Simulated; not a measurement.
**C2H5BrSi: vertical spin-state energies, by script**

Wanted for C2H5BrSi: vertical spin-state energies. SMILES: Br[SiH]1CC1.

Computed with an electronic-structure code, driven from Python. Level of theory: CAM-B3LYP/6-31G*.

### 1 The structure

Bond lengths: Br1–Si2 2.175 Å, Si2–C3 1.795 Å, Si2–C4 1.881 Å, C3–C4 1.397 Å, Si2–H5 1.473 Å, C3–H6 1.078 Å, C3–H7 1.136 Å, C4–H8 1.097 Å, C4–H9 1.133 Å. Angles (14 of 18 angles, heavy atoms first): Br1–Si2–C3 113.9°, Br1–Si2–C4 108.2°, C3–Si2–C4 44.6°, Si2–C3–C4 71.0°, Si2–C4–C3 64.4°, Br1–Si2–H5 120.5°, C3–Si2–H5 124.8°, C4–Si2–H5 106.9°, Si2–C3–H6 117.9°, Si2–C3–H7 117.2°, C4–C3–H6 120.6°, C4–C3–H7 117.0°, Si2–C4–H8 112.1°, Si2–C4–H9 114.3°.

No structure file is read: the coordinates are typed or built in the script.

### 2 The script

c2h5brsi.py

```python
"""Gap between spin states of C2H5BrSi at one geometry."""

import dft as az

BASIS = "6-31G*"
XC = "cam_b3lyp"

geometry_ang = [
    ("Br", (-1.3188, -0.5152, -2.3179)),
    ("Si", (-0.2373, 0.6588, -0.8406)),
    ("C", (0.9324, -0.2937, 0.1319)),
    ("C", (-0.2943, -0.2618, 0.7993)),
    ("H", (-0.6245, 2.0522, -0.563)),
    ("H", (1.3044, -1.2143, -0.2868)),
    ("H", (1.7943, 0.2735, 0.6077)),
    ("H", (-0.9504, -1.1396, 0.7568)),
    ("H", (-0.5172, 0.394, 1.6955)),
]
system = az.Crystal.molecule()
for symbol, xyz in geometry_ang:
    system = system.atom(symbol, xyz)

calc = system.calculation().basis(gaussian=BASIS).functional(XC)
found = {}
for unpaired in [0, 2]:
    data = calc.spin("collinear", total=unpaired).run(threads=1, backend="cpu").report
    s = unpaired / 2
    found[unpaired] = data["free_energy_ev"]
    print(f"2S+1 = {unpaired + 1}: E = {found[unpaired]:.5f} eV, <S^2> = {abs(data['mean_field']['state']['spin_squared']):.3f} (pure state {s * (s + 1):.2f})")
lowest = min(found, key=found.get)
for unpaired, e in found.items():
    print(f"multiplicity {unpaired + 1}: {96.485332 * (e - found[lowest]):.1f} kJ/mol above the lowest")
```

### 3 What the engine is handed

The package turns the script's settings into the engine's input (first run):

```yaml
crystal:
  periodic: [false, false, false]
  atoms:
    - { symbol: Br, position_ang: [-1.3188, -0.5152, -2.3179] }
    - { symbol: Si, position_ang: [-0.2373, 0.6588, -0.8406] }
    - { symbol: C, position_ang: [0.9324, -0.2937, 0.1319] }
    - { symbol: C, position_ang: [-0.2943, -0.2618, 0.7993] }
    - { symbol: H, position_ang: [-0.6245, 2.0522, -0.563] }
    - { symbol: H, position_ang: [1.3044, -1.2143, -0.2868] }
    - { symbol: H, position_ang: [1.7943, 0.2735, 0.6077] }
    - { symbol: H, position_ang: [-0.9504, -1.1396, 0.7568] }
    - { symbol: H, position_ang: [-0.5172, 0.394, 1.6955] }
basis:
  gaussian:
    orbitals: "6-31G*"
hamiltonian:
  xc: cam_b3lyp
magnetization:
  spin_polarized: true
  initial_magnetization: 0.0
```

### 4 Launch

Launch:

```
> python c2h5brsi.py
```

Standard output:

```text
2S+1 = 1: E = -80072.26015 eV, <S^2> = 0.000 (pure state 0.00)
2S+1 = 3: E = -80068.68890 eV, <S^2> = 2.004 (pure state 2.00)
multiplicity 1: 0.0 kJ/mol above the lowest
multiplicity 3: 344.6 kJ/mol above the lowest
```

Run time: 15 s. Hardware: 1 thread of Arm Neoverse V2, shared host; peak memory 0.39 GiB.

### 5 Inputs of later runs

The engine's inputs for the other runs:

Run 2, against run 1:

```diff
@@ -20 +20 @@
-  initial_magnetization: 0.0
+  initial_magnetization: 2.0
```

### 6 The runs side by side

One row for each of the 2 runs:

| run | 2S+1 | energy from run 1 (eV) | <S²> | SCF cycles | CPU time (s) |
| --- | --- | --- | --- | --- | --- |
| 1 | 1 | 0.0000 | 0.00 | 18 | 6.4 |
| 2 | 3 | 3.5712 | 2.00 | 29 | 8.6 |

### 7 Results

| quantity | value |
| --- | --- |
| runs compared | 2 |
| lowest | run 1 (2S+1 = 1) |
| next above it by | 3.571 eV |

What this shows: In order: multiplicity 1 (+0.00 eV) and multiplicity 3 (+3.57 eV), all at the one geometry. The geometry is a force-field or estimated start, not a minimum of this method, and the basis set is short of its limit. All parts are taken at fixed geometry, without zero-point energy.
